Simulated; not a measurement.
# C10H8− (doublet): energies up the ladder, part 2 of 2

The task, for C10H8− (doublet): energies up the ladder. Charge -1. Spin multiplicity 2.

Gaussian bases. Earlier steps stand in the parts before.

### 6 Single point, PBE-D4/def2-TZVPPD

Contents of input.yaml:

```yaml
crystal:
  periodic: [false, false, false]
  atoms:
    - { symbol: C, position_ang: [-2.50280657, 0.29365817, 0.12895422] }
    - { symbol: C, position_ang: [-1.75456368, 1.47241112, -0.06551794] }
    - { symbol: C, position_ang: [-0.39499651, 1.64095479, -0.1767898] }
    - { symbol: C, position_ang: [0.62711347, 0.6460871, -0.1228407] }
    - { symbol: C, position_ang: [2.00247886, 0.89730375, -0.24532451] }
    - { symbol: C, position_ang: [2.69903671, -0.31744867, -0.14272189] }
    - { symbol: C, position_ang: [1.75490105, -1.33945069, 0.04559748] }
    - { symbol: C, position_ang: [0.46974402, -0.7756766, 0.06208047] }
    - { symbol: C, position_ang: [-0.7435328, -1.5079309, 0.23279705] }
    - { symbol: C, position_ang: [-2.03136603, -1.02837856, 0.25975127] }
    - { symbol: H, position_ang: [-3.58132894, 0.42035585, 0.18523613] }
    - { symbol: H, position_ang: [-2.34681616, 2.38437797, -0.13797339] }
    - { symbol: H, position_ang: [-0.04367898, 2.66102176, -0.32534924] }
    - { symbol: H, position_ang: [2.44079295, 1.87814615, -0.39485955] }
    - { symbol: H, position_ang: [3.7739989, -0.44373661, -0.19888573] }
    - { symbol: H, position_ang: [1.96761742, -2.39677355, 0.16114758] }
    - { symbol: H, position_ang: [-0.62414778, -2.58329034, 0.356812] }
    - { symbol: H, position_ang: [-2.80770593, -1.77957075, 0.40363656] }
magnetization:
  spin_polarized: true
  initial_magnetization: 1
total_charge: -1
basis:
  gaussian: { orbitals: def2-TZVPPD.json }
hamiltonian:
  xc: pbe
  dispersion: d4
```

On the command line:

```bash
$ dft run input.yaml --threads 8 --pin off --max-ram 22528MiB --backend cpu --events-out ev --progress --plain --runs-dir out
```

Output:

```text
Warning: RAYON_NUM_THREADS=8 ignored (pool sized by the plan → 8); use --threads N
Engine: dft, x86_64-unknown-linux-gnu
Functional definition: PBE
  parameter kappa = 0.804
  parameter beta = 0.06672455060314922
  exchange = pbe_x(kappa = kappa, mu = beta*pi^2/3)
  correlation = pbe_c(beta = beta)
2212 factors; their error is unknown
mean field evaluation 1: about -10472.4897 eV, gradient 5.8e1 eV
mean field evaluation 2: about -10388.1412 eV, gradient 1.2e2 eV
mean field evaluation 4: about -10486.9374 eV, gradient 2.3e1 eV
mean field evaluation 8: about -10490.0459 eV, gradient 7.6e-1 eV
mean field evaluation 16: about -10489.9818 eV, gradient 2.2e-3 eV
mean field evaluation 32: about -10488.5962 eV, gradient 2.7e0 eV
mean field -10489.98175692 eV, -385.4997192018 hartree, gradient 4.8e-5 eV, S^2 0.756183; 4 other end points of the search recorded, 0 dependent functions left out
reference -10489.98181985 eV, -385.4997215146 hartree; 35, 34 occupied and 471, 472 virtual orbitals, 2212 factors
Total energy: -10490.61675702 eV, -385.5230550251 hartree
```

It took 28 s on 8 threads of Intel Xeon Platinum 8375C at 2.90GHz (Ice Lake), shared host; peak memory 1.7 GiB.

### 7 Single point, r2SCAN-D4/def2-TZVPPD

Edit input.yaml of step 6 so:

```diff
@@ -28,3 +28,3 @@
 hamiltonian:
-  xc: pbe
+  xc: r2scan
   dispersion: d4
```

On the command line:

```bash
$ dft run input.yaml --threads 8 --pin off --max-ram 22528MiB --backend cpu --events-out ev --progress --plain --runs-dir out
```

Output:

```text
Warning: RAYON_NUM_THREADS=8 ignored (pool sized by the plan → 8); use --threads N
[... 1 set-up line as earlier in the session ...]
Functional definition: r2SCAN
  parameter k0 = 0.174
  parameter k1 = 0.065
  parameter a1 = 4.9479
  exchange = r2scan_x(k0 = k0, k1 = k1, a1 = a1)
  correlation = r2scan_c
2212 factors; their error is unknown
mean field evaluation 1: about -10483.5334 eV, gradient 5.2e1 eV
mean field evaluation 2: about -10458.6775 eV, gradient 8.3e1 eV
mean field evaluation 4: about -10496.7467 eV, gradient 1.2e1 eV
mean field evaluation 8: about -10497.5799 eV, gradient 4.4e-1 eV
mean field evaluation 16: about -10497.5276 eV, gradient 1.4e-2 eV
mean field evaluation 32: about -10496.2262 eV, gradient 3.7e-1 eV
mean field -10497.52761361 eV, -385.7770243205 hartree, gradient 2.7e-5 eV, S^2 0.772101; 1 other end points of the search recorded, 0 dependent functions left out
reference -10497.52763700 eV, -385.7770251800 hartree; 35, 34 occupied and 471, 472 virtual orbitals, 2212 factors
Total energy: -10497.69892831 eV, -385.7833200196 hartree
```

It took 37 s on 8 threads of Intel Xeon Platinum 8375C at 2.90GHz (Ice Lake), shared host; peak memory 1.3 GiB.

### 8 Single point, B3LYP-D4/def2-TZVPPD

Edit input.yaml of step 7 so:

```diff
@@ -28,3 +28,3 @@
 hamiltonian:
-  xc: r2scan
+  xc: { name: B3LYP }
   dispersion: d4
```

On the command line:

```bash
$ dft run input.yaml --threads 8 --pin off --max-ram 22528MiB --backend cpu --events-out ev --progress --plain --runs-dir out
```

Output:

```text
Warning: RAYON_NUM_THREADS=8 ignored (pool sized by the plan → 8); use --threads N
[... 1 set-up line as earlier in the session ...]
Functional definition: B3LYP
  parameter a0 = 0.2
  parameter ax = 0.72
  parameter ac = 0.81
  exchange = (1 - a0 - ax)*slater_x + ax*b88_x + a0*exact_x
  correlation = (1 - ac)*vwn_rpa_c + ac*lyp_c
2212 factors; their error is unknown
mean field evaluation 1: about -10491.1156 eV, gradient 5.0e1 eV
mean field evaluation 2: about -10471.1360 eV, gradient 7.5e1 eV
mean field evaluation 4: about -10503.4480 eV, gradient 8.3e0 eV
mean field evaluation 8: about -10503.8195 eV, gradient 4.7e-1 eV
mean field evaluation 16: about -10503.7968 eV, gradient 1.6e-3 eV
mean field -10503.79674132 eV, -386.0074105144 hartree, gradient 6.1e-5 eV, S^2 0.764565; 2 other end points of the search recorded, 0 dependent functions left out
reference -10503.79709750 eV, -386.0074236037 hartree; 35, 34 occupied and 471, 472 virtual orbitals, 2212 factors
Total energy: -10504.80617815 eV, -386.0445066335 hartree
```

Wall time 39 s (8 threads of Intel Xeon Platinum 8375C at 2.90GHz (Ice Lake), shared host); peak memory 3.5 GiB.

### 9 Single point, wB97M-V/def2-TZVPPD

Edit input.yaml of step 8 so:

```diff
@@ -28,3 +28,2 @@
 hamiltonian:
-  xc: { name: B3LYP }
-  dispersion: d4
+  xc: { name: wB97M-V }
```

On the command line:

```bash
$ dft run input.yaml --threads 8 --pin off --max-ram 22528MiB --backend cpu --events-out ev --progress --plain --runs-dir out
```

Output, cut to the lines that bear on the results:

```text
Warning: RAYON_NUM_THREADS=8 ignored (pool sized by the plan → 8); use --threads N
[...]
Functional definition: wB97M-V
[...]
  gx(w, u) = 1 - cx + cx01*u + cx10*w
  gss(w, u) = css00 + css04*u^4 + css10*w + css20*w^2 + css43*w^4*u^3
  gos(w, u) = cos00 + cos10*w + (cos20 + cos21*u)*w^2 + (cos60 + cos61*u)*w^6
[...]
      + integral(e_c_pw_mod_opposite_spin*gos(b97_w_opposite, b97_u_opposite)) + vv10(b, c)
2212 factors; their error is unknown
655 factors; integrals over basis functions are off by at most 1.9e-5 eV
[...]
mean field -10499.13777047 eV, -385.8361964934 hartree, gradient 6.7e-5 eV, S^2 0.774101; 2 other end points of the search recorded, 0 dependent functions left out
reference -10499.13785054 eV, -385.8361994363 hartree; 35, 34 occupied and 471, 472 virtual orbitals, 2212 factors
Total energy: -10499.13785054 eV, -385.8361994363 hartree
```

Run time: 85 s. Hardware: 8 threads of Intel Xeon Platinum 8375C at 2.90GHz (Ice Lake), shared host; peak memory 4.8 GiB.

### 10 Single point, PBE0-D4/def2-TZVPPD

Edit input.yaml of step 9 so:

```diff
@@ -28,2 +28,3 @@
 hamiltonian:
-  xc: { name: wB97M-V }
+  xc: pbe0
+  dispersion: d4
```

On the command line:

```bash
$ dft run input.yaml --threads 8 --pin off --max-ram 22528MiB --backend cpu --events-out ev --progress --plain --runs-dir out
```

Output:

```text
Warning: RAYON_NUM_THREADS=8 ignored (pool sized by the plan → 8); use --threads N
[... 2 set-up lines as earlier in the session ...]
  parameter a = 0.25
[... 2 set-up lines as earlier in the session ...]
  exchange = (1 - a)*pbe_x(kappa = kappa, mu = beta*pi^2/3) + a*exact_x
[... 1 set-up line as earlier in the session ...]
2212 factors; their error is unknown
mean field evaluation 1: about -10480.8616 eV, gradient 4.4e1 eV
mean field evaluation 2: about -10468.5777 eV, gradient 6.1e1 eV
mean field evaluation 4: about -10490.6953 eV, gradient 6.1e0 eV
mean field evaluation 8: about -10490.9054 eV, gradient 4.2e-1 eV
mean field evaluation 16: about -10490.9029 eV, gradient 3.7e-3 eV
mean field -10490.90289007 eV, -385.5335702205 hartree, gradient 2.2e-5 eV, S^2 0.770798; 2 other end points of the search recorded, 0 dependent functions left out
reference -10490.90293548 eV, -385.5335718895 hartree; 35, 34 occupied and 471, 472 virtual orbitals, 2212 factors
Total energy: -10491.44313019 eV, -385.5534236788 hartree
```

It took 32 s on 8 threads of Intel Xeon Platinum 8375C at 2.90GHz (Ice Lake), shared host; peak memory 3.5 GiB.

### 11 Single point, LDA/def2-TZVPPD

Edit input.yaml of step 10 so:

```diff
@@ -28,3 +28,2 @@
 hamiltonian:
-  xc: pbe0
-  dispersion: d4
+  xc: lda
```

On the command line:

```bash
$ dft run input.yaml --threads 8 --pin off --max-ram 22528MiB --backend cpu --events-out ev --progress --plain --runs-dir out
```

Output:

```text
Warning: RAYON_NUM_THREADS=8 ignored (pool sized by the plan → 8); use --threads N
[... 1 set-up line as earlier in the session ...]
Functional definition: SPW92
  exchange = slater_x
  correlation = pw_c
2212 factors; their error is unknown
mean field evaluation 1: about -10387.9987 eV, gradient 6.1e1 eV
mean field evaluation 2: about -10297.3433 eV, gradient 1.3e2 eV
mean field evaluation 4: about -10403.3958 eV, gradient 2.6e1 eV
mean field evaluation 8: about -10407.2166 eV, gradient 8.5e-1 eV
mean field evaluation 16: about -10407.1575 eV, gradient 1.3e-2 eV
mean field evaluation 32: about -10405.1327 eV, gradient 5.6e-1 eV
mean field -10407.15748396 eV, -382.4559833108 hartree, gradient 4.7e-5 eV, S^2 0.752624; 3 other end points of the search recorded, 0 dependent functions left out
reference -10407.15754497 eV, -382.4559855528 hartree; 35, 34 occupied and 471, 472 virtual orbitals, 2212 factors
Total energy: -10407.15754497 eV, -382.4559855528 hartree
```

It took 16 s on 8 threads of Intel Xeon Platinum 8375C at 2.90GHz (Ice Lake), shared host; peak memory 1.5 GiB.

### 12 Single point, PBE0-D4/def2-SVPD

Edit input.yaml of step 11 so:

```diff
@@ -26,4 +26,5 @@
 basis:
-  gaussian: { orbitals: def2-TZVPPD.json }
+  gaussian: { orbitals: def2-SVPD }
 hamiltonian:
-  xc: lda
+  xc: pbe0
+  dispersion: d4
```

On the command line:

```bash
$ dft run input.yaml --threads 8 --pin off --max-ram 22528MiB --backend cpu --events-out ev --progress --plain --runs-dir out
```

Output, cut to the lines that bear on the results:

```text
Warning: RAYON_NUM_THREADS=8 ignored (pool sized by the plan → 8); use --threads N
[... 7 set-up lines as earlier in the session ...]
2202 factors; their error is unknown
mean field evaluation 1: about -10473.8693 eV, gradient 3.4e1 eV
mean field evaluation 2: about -10472.5581 eV, gradient 3.8e1 eV
mean field evaluation 4: about -10480.2540 eV, gradient 3.5e0 eV
mean field evaluation 8: about -10480.3287 eV, gradient 1.9e-1 eV
mean field evaluation 16: about -10480.2312 eV, gradient 4.2e-3 eV
mean field -10480.23122662 eV, -385.1413938224 hartree, gradient 6.1e-5 eV, S^2 0.771179; 2 other end points of the search recorded, 0 dependent functions left out
reference -10480.23126844 eV, -385.1413953594 hartree; 35, 34 occupied and 229, 230 virtual orbitals, 2202 factors
Total energy: -10480.77146315 eV, -385.1612471487 hartree
```

It took 11 s on 8 threads of Intel Xeon Platinum 8375C at 2.90GHz (Ice Lake), shared host; peak memory 1.3 GiB.

### 13 Single point, PBE-D4/def2-SVPD

Edit input.yaml of step 12 so:

```diff
@@ -28,3 +28,3 @@
 hamiltonian:
-  xc: pbe0
+  xc: pbe
   dispersion: d4
```

On the command line:

```bash
$ dft run input.yaml --threads 8 --pin off --max-ram 22528MiB --backend cpu --events-out ev --progress --plain --runs-dir out
```

Output, cut to the lines that bear on the results:

```text
Warning: RAYON_NUM_THREADS=8 ignored (pool sized by the plan → 8); use --threads N
[... 6 set-up lines as earlier in the session ...]
2202 factors; their error is unknown
mean field evaluation 1: about -10467.3629 eV, gradient 4.6e1 eV
mean field evaluation 2: about -10441.2042 eV, gradient 8.0e1 eV
mean field evaluation 4: about -10478.3501 eV, gradient 1.3e1 eV
mean field evaluation 8: about -10479.4484 eV, gradient 3.4e-1 eV
mean field evaluation 16: about -10479.2713 eV, gradient 2.7e-3 eV
mean field -10479.27132833 eV, -385.1061182108 hartree, gradient 3.5e-5 eV, S^2 0.756201; 1 other end points of the search recorded, 0 dependent functions left out
reference -10479.27138567 eV, -385.1061203180 hartree; 35, 34 occupied and 229, 230 virtual orbitals, 2202 factors
Total energy: -10479.90632283 eV, -385.1294538284 hartree
```

Wall time 7.8 s (8 threads of Intel Xeon Platinum 8375C at 2.90GHz (Ice Lake), shared host); peak memory 0.56 GiB.

### 14 Geometries side by side

```csv
level,C1–C2 (Å),C1–C10 (Å),C2–C3 (Å),rotational constants (MHz),highest frequency (cm⁻¹),CPU time
PBE0-D4/def2-TZVPD,1.4097,1.4097,1.3745,"2872.2, 1246.1, 869.06",-,17 min
PBE0-D4/def2-SVPD,1.4161,1.4161,1.3810,"2847.4, 1233.9, 860.85",3210,5.1 min
```

Constants are for the commonest isotopes at the equilibrium geometry; times are CPU times of the relaxations.

### 15 Total energies

```
                level  energy (eV)  CPU time
   PBE-D4/def2-TZVPPD  -10490.6168   3.2 min
r2SCAN-D4/def2-TZVPPD  -10497.6989   4.4 min
 B3LYP-D4/def2-TZVPPD  -10504.8062   4.6 min
  wB97M-V/def2-TZVPPD  -10499.1379    10 min
  PBE0-D4/def2-TZVPPD  -10491.4431   3.8 min
      LDA/def2-TZVPPD  -10407.1575   1.8 min
    PBE0-D4/def2-SVPD  -10480.7715      75 s
     PBE-D4/def2-SVPD  -10479.9063      50 s
```

### 16 What came out

This closing draws on all 2 parts.

| quantity | value |
| --- | --- |
| C1–C2 at PBE0-D4/def2-SVPD | 1.416 Å |
| C1–C10 at PBE0-D4/def2-SVPD | 1.416 Å |
| C2–C3 at PBE0-D4/def2-SVPD | 1.381 Å |
| frequencies at PBE0-D4/def2-SVPD | 147 to 3210 cm⁻¹ |
| energy at PBE-D4/def2-SVPD | -10479.906 eV |

The C1–C2 distance spreads over 0.006 Å, from PBE0-D4/def2-TZVPD (shortest) to PBE0-D4/def2-SVPD. No mode is imaginary, so the geometry is a minimum. These totals serve in differences with atoms or fragments at the same level; alone they don't rank the methods.
